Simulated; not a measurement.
# MoF: a trial structure relaxed, part 3 of 4

The task: take a trial cell of MoF to zero force and stress.

DFT PBE, scalar-relativistic, plane waves, PAW.

**4. Relaxation on the finer mesh**

The end of the coarse run is made exact in the group found at a tolerance of 0.06 Å and reduced to its primitive cell.

The input, input.yaml:

```yaml
crystal:
  lattice:
    - [0.0, 2.3977815941, 2.3977815941]
    - [2.3977815941, 0.0, 2.3977815941]
    - [2.3977815941, 2.3977815941, 0.0]
  atoms:
    - { symbol: Mo, position: [0.5, 0.5, 0.5], spin: 1.65 }
    - { symbol: F, position: [0.0, 0.0, 0.0] }
basis:
  ecutwfc: 420
kpoints:
  mp_grid: { grid: [20, 20, 20] }
hamiltonian:
  xc: pbe
scf:
  occupations: { method: gaussian, width: 0.1 }
output:
  forces: true
  stress: true
  eigenvalues: true
  populations: true
magnetization:
  spin_polarized: true
relax:
  adjacent_minimum: "off"
  f_tol: 0.01
  max_steps: 80
  cell: { stress_tol: 0.05 }
```

On the command line:

```bash
> dft run input.yaml --threads 1 --pin off --max-ram 2560MiB --backend cpu --events-out ev --progress --plain --runs-dir out
```

The program printed:

```text
Warning: RAYON_NUM_THREADS=1 ignored (pool sized by the plan → 1); use --threads N
Engine: dft, x86_64-unknown-linux-gnu
Pseudopotentials: kind: paw
Pseudopotential: Mo, paw, valence charge 14, recommended cutoff 420 eV (normal), Mo.paw
Pseudopotential: F, paw, valence charge 7, recommended cutoff 420 eV (normal), F.paw
Functional definition: PBE
  parameter kappa = 0.804
  parameter beta = 0.06672455060314922
  exchange = pbe_x(kappa = kappa, mu = beta*pi^2/3)
  correlation = pbe_c(beta = beta)
Crystal: 2 atoms, lattice volume = 27.571 Å³
Basis set: ecut = 420 eV, 537 PW (Γ), exchange–correlation on 48×48×48 points (8 copies of the dense FFT grid, shifted against one another)
Bands: 16, of which v1, the nominal top of the filled ones, is band 11 counted from 1 (10 counted from 0)
Symmetry: 48 space group operations
Space group: Fm-3m (ITA 225), of the structure as read, at distance tolerance 3.0e-5 Å
Magnetic group: BNS 225.116 (UNI 1618), of the structure as read, at distance tolerance 3.0e-5 Å
k-points: 256 of 8000
Non-local potential: Mo, projectors of the file, l = 0: 3, l = 1: 2, l = 2: 2, l = 3: 1
Non-local potential: F, projectors of the file, l = 0: 2, l = 1: 2, l = 2: 1
PAW form: soft (Blöchl's): semilocal exchange-correlation on the pseudo side does not see the compensation charge
PAW one-centre angular grid: Mo, 590 points (default); XC on 64 Gauss nodes
PAW one-centre angular grid: F, 110 points (default); XC on 64 Gauss nodes
Initial density: superposition of atomic densities (chi_scale 0.1, normalization cell, long waves kept (reshape's long-wave potential 0.00 eV rms))
Starting moments: Σ|m| = 1.65 μB on 1 of 2 sites
Initial wavefunctions: pseudopotential atomic-orbital guess
Functional: x = pbe(κ = 0.804, μ = 0.2195149727645171), c = pbe(β = 0.06672455060314922)
SCF iter   1: F=—  HF=-5762.382471 eV  |F-HF|=—  |Δ(HF+E_count)|=         —  Δρ=1.11e-1 (↑1.06e-1 ↓1.11e-1)  dr2=1.11e1  dr2_m=2.81e-2  M=1.737 μB ∫|m|=1.737 μB  β_m=0.30  ethr=3.10e-3  ⟨swp⟩=5.4  Hψ=41778  notcnv=0
Mixer restart at iter 1: flushing history
preconditioner: auto → none  [metal: Δε(μ)=0.001 eV  Ē_g=11.239 eV  σ=0.100 eV  W_gap=0.01  n_scr=8 (ndim 8)  ℏωp=25.5 eV  f_vac=0.000  D(μ)=4.02/eV (n_scr^D=58)  sad-step TF]
SCF iter   2: F=—  HF=-5760.477567 eV  |F-HF|=—  |Δ(HF+E_count)|=    1.90e0  Δρ=3.13e-2 (↑3.01e-2 ↓3.13e-2)  dr2=1.00e0  dr2_m=1.45e-2  M=1.792 μB ∫|m|=1.792 μB  β_m=0.35  ethr=3.10e-3  ⟨swp⟩=2.0  Hψ=18152  notcnv=0  defer=294
SCF iter   3: F=—  HF=-5760.339411 eV  |F-HF|=—  |Δ(HF+E_count)|=   1.38e-1  Δρ=1.57e-2 (↑1.57e-2 ↓1.34e-2)  dr2=8.47e-2  dr2_m=6.32e-3  M=1.828 μB ∫|m|=1.828 μB  β_m=0.61  ethr=3.10e-3  ⟨swp⟩=2.0  Hψ=14429  notcnv=0  defer=315
SCF iter   4: F=—  HF=-5760.468635 eV  |F-HF|=—  |Δ(HF+E_count)|=         —  Δρ=1.51e-2 (↑1.51e-2 ↓1.24e-2)  dr2=2.32e-2  dr2_m=4.12e-2  M=2.204 μB ∫|m|=2.204 μB  β_m=0.61  ethr=4.03e-4  ⟨swp⟩=2.7  Hψ=16573  notcnv=0  defer=336
Mixer restart at iter 4: flushing history
SCF iter   5: F=—  HF=-5760.463291 eV  |F-HF|=—  |Δ(HF+E_count)|=   5.34e-3  Δρ=8.77e-3 (↑8.63e-3 ↓8.77e-3)  dr2=2.20e-2  dr2_m=1.11e-2  M=2.259 μB ∫|m|=2.259 μB  β_m=0.63  ethr=1.10e-4  ⟨swp⟩=2.0  Hψ=14060  notcnv=0  defer=337
SCF iter   6: F=—  HF=-5760.462214 eV  |F-HF|=—  |Δ(HF+E_count)|=   1.08e-3  Δρ=6.62e-3 (↑6.31e-3 ↓6.62e-3)  dr2=2.51e-2  dr2_m=2.98e-3  M=2.285 μB ∫|m|=2.285 μB  β_m=0.54  ethr=1.05e-4  ⟨swp⟩=2.0  Hψ=16945  notcnv=0  defer=379
SCF iter   7: F=—  HF=-5760.456961 eV  |F-HF|=—  |Δ(HF+E_count)|=   5.25e-3  Δρ=2.04e-3 (↑2.04e-3 ↓1.47e-3)  dr2=3.82e-4  dr2_m=7.27e-4  M=2.336 μB ∫|m|=2.336 μB  β_m=0.52  ethr=1.05e-4  ⟨swp⟩=2.2  Hψ=14031  notcnv=0  defer=365
SCF iter   8: F=—  HF=-5760.456884 eV  |F-HF|=—  |Δ(HF+E_count)|=   7.63e-5  Δρ=3.04e-4 (↑2.76e-4 ↓3.04e-4)  dr2=2.05e-5  dr2_m=1.53e-5  M=2.355 μB ∫|m|=2.355 μB  β_m=0.76  ethr=1.82e-6  ⟨swp⟩=2.1  Hψ=14058  notcnv=0  defer=370
SCF iter   9: F=—  HF=-5760.456979 eV  |F-HF|=—  |Δ(HF+E_count)|=   9.45e-5  Δρ=9.67e-5 (↑9.67e-5 ↓8.88e-5)  dr2=1.39e-7  dr2_m=2.15e-6  M=2.365 μB ∫|m|=2.365 μB  β_m=0.85  ethr=9.77e-8  ⟨swp⟩=2.0  Hψ=13715  notcnv=0  defer=373
SCF iter  10: F=—  HF=-5760.456980 eV  |F-HF|=—  |Δ(HF+E_count)|=   8.49e-7  Δρ=7.53e-6 (↑6.55e-6 ↓7.53e-6)  dr2=8.89e-9  dr2_m=9.52e-9  M=2.367 μB ∫|m|=2.367 μB  β_m=0.93  ethr=6.61e-10  ⟨swp⟩=2.0  Hψ=13890  notcnv=0  defer=373
SCF iter  11: F=-5760.456980 eV  HF=-5760.456980 eV  |F-HF|=8.92e-10  |Δ(HF+E_count)|=   5.08e-8  Δρ=1.41e-6 (↑1.41e-6 ↓1.16e-6)  dr2=1.60e-9  dr2_m=1.62e-10  M=2.367 μB ∫|m|=2.367 μB  ethr=4.23e-11  ⟨swp⟩=4.4  Hψ=31893  notcnv=0
SCF 1 converged in 11 iterations: F = -5760.456980 eV  dr2 = 1.60e-9
relax step   1: F+E_penalty+E_count = -5760.45697973 eV  Δ(F+E_penalty+E_count) = +0.000e0 eV  max|allowed force component| = 3.819e-29 eV/Å  Δτ_max = 0.0000 Å  P = +0.972 GPa  Ω = 27.571 Å³  (11 SCF iters, dr2 threshold 1.00e-7 eV, accepted)
Crystal: 2 atoms, lattice volume = 27.849 Å³
Initial density: handed on by an earlier stage of this run
Starting moments: Σ|m| = 1.65 μB on 1 of 2 sites; this step starts from the density that it was given
Initial wavefunctions: those handed on with the density
iter 1 solved again at ethr=1.50e-6 eV; its pass at ethr=3.10e-3 eV (dr2=3.16e-4 eV) is discarded
SCF iter   1: F=—  HF=-5760.457288 eV  |F-HF|=—  |Δ(HF+E_count)|=         —  Δρ=1.53e-3 (↑1.48e-3 ↓1.53e-3)  dr2=3.39e-4  dr2_m=5.05e-4  M=2.410 μB ∫|m|=2.411 μB  β_m=0.65  ethr=1.50e-6  ⟨swp⟩=2.3  Hψ=48201  notcnv=0
preconditioner: auto → none  [metal: Δε(μ)=0.003 eV  Ē_g=9.492 eV  σ=0.100 eV  W_gap=0.02  n_scr=0 (ndim 8)  ℏωp=23.3 eV  f_vac=0.000  D(μ)=2.32/eV (n_scr^D=26)]
SCF iter   2: F=—  HF=-5760.457162 eV  |F-HF|=—  |Δ(HF+E_count)|=   1.26e-4  Δρ=9.12e-4 (↑9.12e-4 ↓8.24e-4)  dr2=2.96e-4  dr2_m=7.04e-5  M=2.411 μB ∫|m|=2.411 μB  β_m=0.47  ethr=1.50e-6  ⟨swp⟩=2.0  Hψ=11434  notcnv=0
SCF iter   3: F=—  HF=-5760.457088 eV  |F-HF|=—  |Δ(HF+E_count)|=   7.41e-5  Δρ=5.41e-4 (↑4.27e-4 ↓5.41e-4)  dr2=7.13e-5  dr2_m=4.22e-5  M=2.413 μB ∫|m|=2.413 μB  β_m=0.46  ethr=1.41e-6  ⟨swp⟩=2.0  Hψ=11075  notcnv=0
SCF iter   4: F=—  HF=-5760.457072 eV  |F-HF|=—  |Δ(HF+E_count)|=   1.60e-5  Δρ=9.99e-5 (↑8.61e-5 ↓9.99e-5)  dr2=5.67e-7  dr2_m=1.95e-6  M=2.414 μB ∫|m|=2.415 μB  β_m=0.57  ethr=3.39e-7  ⟨swp⟩=2.1  Hψ=10298  notcnv=0
SCF iter   5: F=—  HF=-5760.457074 eV  |F-HF|=—  |Δ(HF+E_count)|=   1.85e-6  Δρ=2.56e-5 (↑2.56e-5 ↓2.24e-5)  dr2=1.97e-7  dr2_m=8.49e-8  M=2.415 μB ∫|m|=2.415 μB  β_m=0.68  ethr=2.70e-9  ⟨swp⟩=2.1  Hψ=13606  notcnv=0
SCF iter   6: F=—  HF=-5760.457074 eV  |F-HF|=—  |Δ(HF+E_count)|=   5.91e-7  Δρ=5.17e-6 (↑5.17e-6 ↓2.60e-6)  dr2=1.17e-8  dr2_m=2.28e-9  M=2.415 μB ∫|m|=2.415 μB  β_m=0.84  ethr=9.36e-10  ⟨swp⟩=2.0  Hψ=12992  notcnv=0
SCF iter   7: F=-5760.457074 eV  HF=-5760.457074 eV  |F-HF|=8.12e-9  |Δ(HF+E_count)|=   6.36e-8  Δρ=4.75e-6 (↑4.75e-6 ↓2.15e-6)  dr2=1.07e-8  dr2_m=1.60e-9  M=2.415 μB ∫|m|=2.415 μB  ethr=5.56e-11  ⟨swp⟩=2.0  Hψ=23942  notcnv=0
SCF 2 converged in 7 iterations: F = -5760.457074 eV  dr2 = 1.07e-8
relax step   2: F+E_penalty+E_count = -5760.45707434 eV  Δ(F+E_penalty+E_count) = -9.461e-5 eV  max|allowed force component| = 7.705e-29 eV/Å  Δτ_max = 0.0000 Å  P = +0.009 GPa  Ω = 27.849 Å³  energy of the carried Pulay correction = -7.462e-4 eV  (7 SCF iters, dr2 threshold 2.00e-7 eV, accepted)
Initial wavefunctions: pseudopotential atomic-orbital guess (no wavefunctions were taken with the density)
iter 1 solved again at ethr=6.99e-8 eV; its pass at ethr=3.10e-3 eV (dr2=1.47e-5 eV) is discarded
SCF iter   1: F=—  HF=-5760.457863 eV  |F-HF|=—  |Δ(HF+E_count)|=         —  Δρ=4.83e-5 (↑4.83e-5 ↓4.39e-5)  dr2=3.59e-7  dr2_m=3.52e-9  M=2.415 μB ∫|m|=2.415 μB  β_m=0.65  ethr=6.99e-8  ⟨swp⟩=2.8  Hψ=61412  notcnv=0
preconditioner: auto → none  [metal: Δε(μ)=0.003 eV  Ē_g=9.486 eV  σ=0.100 eV  W_gap=0.01  n_scr=0 (ndim 8)  ℏωp=23.3 eV  f_vac=0.000  D(μ)=2.31/eV (n_scr^D=26)]
SCF iter   2: F=—  HF=-5760.457863 eV  |F-HF|=—  |Δ(HF+E_count)|=   3.22e-7  Δρ=2.29e-5 (↑2.23e-5 ↓2.29e-5)  dr2=3.62e-7  dr2_m=2.11e-9  M=2.415 μB ∫|m|=2.415 μB  β_m=0.42  ethr=1.71e-9  ⟨swp⟩=2.0  Hψ=11416  notcnv=0
SCF iter   3: F=—  HF=-5760.457863 eV  |F-HF|=—  |Δ(HF+E_count)|=   6.86e-8  Δρ=1.40e-5 (↑1.40e-5 ↓1.24e-5)  dr2=2.79e-8  dr2_m=7.16e-10  M=2.415 μB ∫|m|=2.415 μB  β_m=0.45  ethr=1.71e-9  ⟨swp⟩=2.0  Hψ=10354  notcnv=0
SCF iter   4: F=—  HF=-5760.457863 eV  |F-HF|=—  |Δ(HF+E_count)|=   2.31e-8  Δρ=4.23e-6 (↑4.23e-6 ↓3.71e-6)  dr2=2.14e-9  dr2_m=2.33e-10  M=2.415 μB ∫|m|=2.415 μB  β_m=0.60  ethr=1.33e-10  ⟨swp⟩=2.0  Hψ=10603  notcnv=0
SCF iter   5: F=—  HF=-5760.457863 eV  |F-HF|=—  |Δ(HF+E_count)|=   4.28e-9  Δρ=1.07e-6 (↑1.07e-6 ↓7.19e-7)  dr2=1.89e-10  dr2_m=9.84e-11  M=2.415 μB ∫|m|=2.415 μB  β_m=0.63  ethr=1.02e-11  ⟨swp⟩=2.0  Hψ=10813  notcnv=0
SCF iter   6: F=—  HF=-5760.457863 eV  |F-HF|=—  |Δ(HF+E_count)|=  1.32e-10  Δρ=3.69e-7 (↑3.69e-7 ↓2.68e-7)  dr2=1.84e-11  dr2_m=2.15e-11  M=2.415 μB ∫|m|=2.415 μB  β_m=0.81  ethr=1.00e-12  ⟨swp⟩=2.4  Hψ=12598  notcnv=0
SCF iter   7: F=—  HF=-5760.457863 eV  |F-HF|=—  |Δ(HF+E_count)|=  8.00e-11  Δρ=1.34e-7 (↑1.34e-7 ↓8.06e-8)  dr2=2.46e-12  dr2_m=2.63e-12  M=2.415 μB ∫|m|=2.415 μB  β_m=0.90  ethr=1.00e-12  ⟨swp⟩=1.6  Hψ=9511  notcnv=0
SCF iter   8: F=-5760.457863 eV  HF=-5760.457863 eV  |F-HF|=0.00e0  |Δ(HF+E_count)|=  5.46e-12  Δρ=1.62e-8 (↑1.62e-8 ↓7.80e-9)  dr2=3.08e-14  dr2_m=2.67e-14  M=2.415 μB ∫|m|=2.415 μB  ethr=1.00e-12  ⟨swp⟩=3.8  Hψ=30000  notcnv=0
SCF 3 converged in 8 iterations: F = -5760.457863 eV  dr2 = 3.08e-14
relax step   3: F+E_penalty+E_count = -5760.45786316 eV  Δ(F+E_penalty+E_count) = -7.888e-4 eV  max|allowed force component| = 5.285e-29 eV/Å  Δτ_max = 0.0000 Å  P = +0.069 GPa  Ω = 27.849 Å³  stress off target by 6.92e-2 GPa  SCF on the basis re-selected at this cell (its energy is not comparable with the rows above)  (8 SCF iters)
basis re-selected at this cell: Δ(F+E_penalty+E_count) = -7.888e-4 eV, ΔP = +0.060 GPa vs the last step (what re-selecting the basis moved, of the pressure what is left beyond the Pulay correction that the steps carried, after the strain that the cell walked since its last selection, with what the two solves' SCF thresholds leave and, on support functions, any second-order correction that the steps lacked; it is no measure of the basis error at this ecutwfc). This SCF's stress stands 6.92e-2 GPa from its target on what of the cell is left free (relax.cell.stress_tol is 5.00e-2 GPa) and its largest allowed force component is 5.29e-29 eV/Å (relax.f_tol is 1.00e-2 eV/Å): not within both, so this SCF does not close the relaxation
Crystal: 2 atoms, lattice volume = 27.869 Å³
iter 1 solved again at ethr=8.06e-9 eV; its pass at ethr=3.10e-3 eV (dr2=1.69e-6 eV) is discarded
SCF iter   1: F=—  HF=-5760.457815 eV  |F-HF|=—  |Δ(HF+E_count)|=         —  Δρ=1.10e-4 (↑1.07e-4 ↓1.10e-4)  dr2=1.79e-6  dr2_m=2.62e-6  M=2.418 μB ∫|m|=2.418 μB  β_m=0.65  ethr=8.06e-9  ⟨swp⟩=2.1  Hψ=46828  notcnv=0
preconditioner: auto → none  [metal: Δε(μ)=0.002 eV  Ē_g=9.481 eV  σ=0.100 eV  W_gap=0.01  n_scr=0 (ndim 8)  ℏωp=23.3 eV  f_vac=0.000  D(μ)=2.31/eV (n_scr^D=26)]
SCF iter   2: F=—  HF=-5760.457814 eV  |F-HF|=—  |Δ(HF+E_count)|=   7.00e-7  Δρ=6.62e-5 (↑6.62e-5 ↓5.95e-5)  dr2=1.59e-6  dr2_m=3.56e-7  M=2.418 μB ∫|m|=2.418 μB  β_m=0.47  ethr=8.06e-9  ⟨swp⟩=2.0  Hψ=11430  notcnv=0
SCF iter   3: F=—  HF=-5760.457813 eV  |F-HF|=—  |Δ(HF+E_count)|=   4.02e-7  Δρ=3.86e-5 (↑3.05e-5 ↓3.86e-5)  dr2=3.52e-7  dr2_m=2.19e-7  M=2.418 μB ∫|m|=2.419 μB  β_m=0.46  ethr=7.59e-9  ⟨swp⟩=2.0  Hψ=11043  notcnv=0
SCF iter   4: F=—  HF=-5760.457813 eV  |F-HF|=—  |Δ(HF+E_count)|=   8.32e-8  Δρ=9.68e-6 (↑8.25e-6 ↓9.68e-6)  dr2=8.61e-9  dr2_m=1.76e-8  M=2.418 μB ∫|m|=2.419 μB  β_m=0.56  ethr=1.68e-9  ⟨swp⟩=2.2  Hψ=10358  notcnv=0
SCF iter   5: F=—  HF=-5760.457813 eV  |F-HF|=—  |Δ(HF+E_count)|=   6.67e-9  Δρ=1.80e-6 (↑1.80e-6 ↓1.78e-6)  dr2=9.96e-10  dr2_m=4.96e-10  M=2.418 μB ∫|m|=2.419 μB  β_m=0.68  ethr=4.10e-11  ⟨swp⟩=2.7  Hψ=13622  notcnv=0
SCF iter   6: F=-5760.457813 eV  HF=-5760.457813 eV  |F-HF|=7.88e-10  |Δ(HF+E_count)|=   3.66e-9  Δρ=1.20e-6 (↑1.20e-6 ↓5.92e-7)  dr2=9.73e-10  dr2_m=6.17e-11  M=2.418 μB ∫|m|=2.419 μB  ethr=4.74e-12  ⟨swp⟩=1.5  Hψ=23920  notcnv=0
SCF 4 converged in 6 iterations: F = -5760.457813 eV  dr2 = 9.73e-10
relax step   4: F+E_penalty+E_count = -5760.45781335 eV  Δ(F+E_penalty+E_count) = +4.981e-5 eV  max|allowed force component| = 9.894e-30 eV/Å  Δτ_max = 0.0000 Å  P = +0.004 GPa  Ω = 27.869 Å³  energy of the carried Pulay correction = -5.441e-5 eV  (6 SCF iters, dr2 threshold 1.20e-8 eV, accepted)
iter 1 solved again at ethr=5.71e-8 eV; its pass at ethr=3.10e-3 eV (dr2=1.20e-5 eV) is discarded
SCF iter   1: F=—  HF=-5760.457871 eV  |F-HF|=—  |Δ(HF+E_count)|=         —  Δρ=3.65e-6 (↑3.65e-6 ↓3.34e-6)  dr2=2.13e-9  dr2_m=3.17e-11  M=2.418 μB ∫|m|=2.419 μB  β_m=0.65  ethr=5.71e-8  ⟨swp⟩=2.9  Hψ=61939  notcnv=0
eigensolver tolerance schedule: the retry pair's looser diagonalisation over-reported the residual by 5626.89 of it (diagonalisation noise at 0.12 of the residual, at the tolerance the schedule requests for it); recorded, not acted on — ethr = c·dr2/N_el stays at c = 1.0e-1
preconditioner: auto → none  [metal: Δε(μ)=0.003 eV  Ē_g=9.480 eV  σ=0.100 eV  W_gap=0.01  n_scr=0 (ndim 8)  ℏωp=23.3 eV  f_vac=0.000  D(μ)=2.31/eV (n_scr^D=26)]
SCF iter   2: F=—  HF=-5760.457871 eV  |F-HF|=—  |Δ(HF+E_count)|=   6.44e-8  Δρ=1.72e-6 (↑1.66e-6 ↓1.72e-6)  dr2=1.93e-9  dr2_m=1.77e-11  M=2.418 μB ∫|m|=2.419 μB  β_m=0.41  ethr=1.01e-11  ⟨swp⟩=2.1  Hψ=13867  notcnv=0
SCF iter   3: F=—  HF=-5760.457871 eV  |F-HF|=—  |Δ(HF+E_count)|=  4.29e-10  Δρ=1.02e-6 (↑1.02e-6 ↓9.14e-7)  dr2=1.59e-10  dr2_m=6.67e-12  M=2.418 μB ∫|m|=2.419 μB  β_m=0.45  ethr=9.17e-12  ⟨swp⟩=2.0  Hψ=10564  notcnv=0
SCF iter   4: F=—  HF=-5760.457871 eV  |F-HF|=—  |Δ(HF+E_count)|=  2.40e-10  Δρ=3.50e-7 (↑3.50e-7 ↓2.82e-7)  dr2=2.20e-11  dr2_m=3.25e-12  M=2.418 μB ∫|m|=2.419 μB  β_m=0.63  ethr=1.00e-12  ⟨swp⟩=2.0  Hψ=10480  notcnv=0
SCF iter   5: F=—  HF=-5760.457871 eV  |F-HF|=—  |Δ(HF+E_count)|=  7.46e-11  Δρ=8.67e-8 (↑8.67e-8 ↓7.11e-8)  dr2=1.85e-12  dr2_m=4.82e-13  M=2.418 μB ∫|m|=2.419 μB  β_m=0.63  ethr=1.00e-12  ⟨swp⟩=1.3  Hψ=8691  notcnv=0
SCF iter   6: F=-5760.457871 eV  HF=-5760.457871 eV  |F-HF|=7.28e-12  |Δ(HF+E_count)|=  1.64e-11  Δρ=1.25e-7 (↑1.25e-7 ↓6.60e-8)  dr2=7.97e-12  dr2_m=1.09e-12  M=2.418 μB ∫|m|=2.419 μB  ethr=1.00e-12  ⟨swp⟩=3.0  Hψ=29060  notcnv=0
SCF 5 converged in 6 iterations: F = -5760.457871 eV  dr2 = 7.97e-12
relax step   5: F+E_penalty+E_count = -5760.45787057 eV  Δ(F+E_penalty+E_count) = -5.722e-5 eV  max|allowed force component| = 1.302e-29 eV/Å  Δτ_max = 0.0000 Å  P = +0.006 GPa  Ω = 27.869 Å³  stress off target by 5.99e-3 GPa  SCF on the basis re-selected at this cell (its energy is not comparable with the rows above)  (6 SCF iters)
basis re-selected at this cell: Δ(F+E_penalty+E_count) = -5.722e-5 eV, ΔP = +0.002 GPa vs the last step (what re-selecting the basis moved, of the pressure what is left beyond the Pulay correction that the steps carried, after the strain that the cell walked since its last selection, with what the two solves' SCF thresholds leave and, on support functions, any second-order correction that the steps lacked; it is no measure of the basis error at this ecutwfc). This SCF's stress stands 5.99e-3 GPa from its target on what of the cell is left free (relax.cell.stress_tol is 5.00e-2 GPa) and its largest allowed force component is 1.30e-29 eV/Å (relax.f_tol is 1.00e-2 eV/Å): within both
SCF converged after 6 iterations
Magnetization: 2.4185 μB (11.7092 up, 9.2908 down)
Absolute magnetization: 2.4187 μB (∫|ρ↑−ρ↓|, with the PAW one-centre terms)
Spin contamination: 0.0066 ħ² per cell (⟨S²⟩ above its minimum at these occupations)
Per-site moments (μB) at R_I (Å): [(1.6135861671947849, 0.9926328293205868), (0.11747280187195873, 0.9926328293205868)]
Free energy (F): -5760.457871 eV
Harris-Foulkes:  -5760.457871 eV  (|F-HF|=7.28e-12)
Internal energy: -5760.446307 eV  (E = F + TS)
E sigma→0 (E₀):  -5760.452089 eV
Entropy (-TS):   -0.011564 eV (-5.782 meV/atom)
Fermi energy:    14.303185 eV
--- Per-component energies (eV) ---
  E_band       = -140.554061
  E_kinetic    = 646.238682
  E_local      = -1459.633818  (includes V_loc(G=0)·N_el)
  E_nonlocal   = 220.651250
  E_hartree    = 495.295727
  E_xc         = -260.275614
  E_vxc        = -327.253777  (∫ρ·V_xc dr)
  E_paw        = -3402.774409  (= ΣΔE_a)
  E_vpaw       = -211.149957  (= ΣTr[D̂ρ^β])
  E_aug_tail   = 0.002071  (compensation charges beyond the density's cutoff)
  E_ewald      = -1999.950196
  E_smearing   = -0.011564  (= −TS)
  E_closure    = 0.000000  (closes the sum)
  Σ components = -5760.457871   (vs F -5760.457871, Δ=0.00e0)
--- Forces (eV/Å), atoms counted from 1 ---
  atom   1  Mo     0.00000000     0.00000000     0.00000000
  atom   2  F     -0.00000000    -0.00000000    -0.00000000
  max |Σ_I F_I| component: 2.45e-29 eV/Å
--- Stress (GPa, compression-positive) ---
        0.005991       0.000000       0.000000
        0.000000       0.005991       0.000000
        0.000000       0.000000       0.005991
  P = ⅓ Tr σ = 0.0060 GPa (0.060 kbar)
--- Band table (eV; the first three rows and the last of 512) ---
  k-point 0 ↑: bands = ["-47.6825", "-21.7385", "-21.7385", "-21.7385", "-11.9853", "6.9555", "6.9555", "6.9555", "11.1612", "12.3000", "12.3000", "12.3000", "13.3659", "13.3659", "24.3158", "32.5008"]
  k-point 1 ↑: bands = ["-47.6819", "-21.7451", "-21.7392", "-21.7392", "-11.9772", "6.8808", "6.9252", "6.9252", "11.2761", "12.3015", "12.3330", "12.3330", "13.4158", "13.4158", "24.3949", "31.8210"]
  k-point 2 ↑: bands = ["-47.6804", "-21.7642", "-21.7411", "-21.7411", "-11.9539", "6.6793", "6.8394", "6.8394", "11.5982", "12.3095", "12.4299", "12.4299", "13.5597", "13.5597", "24.5987", "30.6466"]
  k-point 255 ↓: bands = ["-46.3091", "-20.3964", "-20.3964", "-20.3519", "-11.6080", "6.2371", "6.3998", "6.3998", "13.8636", "13.8636", "15.0080", "16.4751", "16.7063", "21.2378", "22.3024", "22.3024"]
--- Relaxed structure (3 steps of the walk, 3 accepted, 2 SCFs on fresh bases) ---
  F+E_penalty+E_count = -5760.45787057 eV   max|allowed force component| = 1.302e-29 eV/Å   (the final SCF, on the basis selected at the relaxed cell)
  cell:  # Å, volume = 27.8692 Å³
    - [1.9462181507483274e-34, 2.406382616534756, 2.406382616534756]
    - [2.406382616534756, 3.1846075205597454e-36, 2.406382616534756]
    - [2.406382616534756, 2.406382616534756, 3.1245229333554323e-34]
  atoms:
    - { symbol: Mo, position: [0.5, 0.5, 0.5] }
    - { symbol: F, position: [-3.268283075972863e-37, 3.791208367139887e-37, 3.791208368357416e-37] }
--- Löwdin populations: 2 sites ---
  site symbol       q [e]    m [muB]
     0     Mo     13.4874     2.3068
     1      F      7.4473     0.0977
  spilling = 0.003113 (of n_electrons = 21.000000)
```

Wall time 2.6 min (1 thread of Intel Xeon at 2.50GHz (Skylake/Cascade Lake), shared host); peak memory 0.5 GiB.

The steps of the relaxation:

```csv
step,energy from step 1 (eV/cell),largest force component (eV/Å),pressure (GPa),volume (Å³)
1,0.0000,0.0000,0.97,27.57
2,-0.0001,0.0000,0.01,27.85
3,-0.0009,0.0000,0.07,27.85
4,-0.0008,0.0000,0.00,27.87
5,-0.0009,0.0000,0.01,27.87
```

Step 1 is the start. Steps 3, 5 each repeat the geometry before them on a plane-wave basis chosen anew, so the energy can jump there without any move.

Lengths and angles in the start's conventional setting:

|  | before | after | change |
| --- | --- | --- | --- |
| a (Å) | 4.796 | 4.813 | +0.4 % |
| b (Å) | 4.796 | 4.813 | +0.4 % |
| c (Å) | 4.796 | 4.813 | +0.4 % |
| volume (Å³/atom) | 13.79 | 13.93 | +1.1 % |
| shortest distance (Å) | 2.398 | 2.406 | +0.4 % |
| space group (0.01 Å) | Fm-3m | Fm-3m | same |

Forces and stress were held to the start's 48 operations: a distortion of lower symmetry was not tested.

By site:

| atom | moment in the atom's sphere (μB) | Löwdin electrons |
| --- | --- | --- |
| Mo1 | 1.61 | 13.49 |
| F2 | 0.12 | 7.45 |

(Continued in part 4 of 4.)
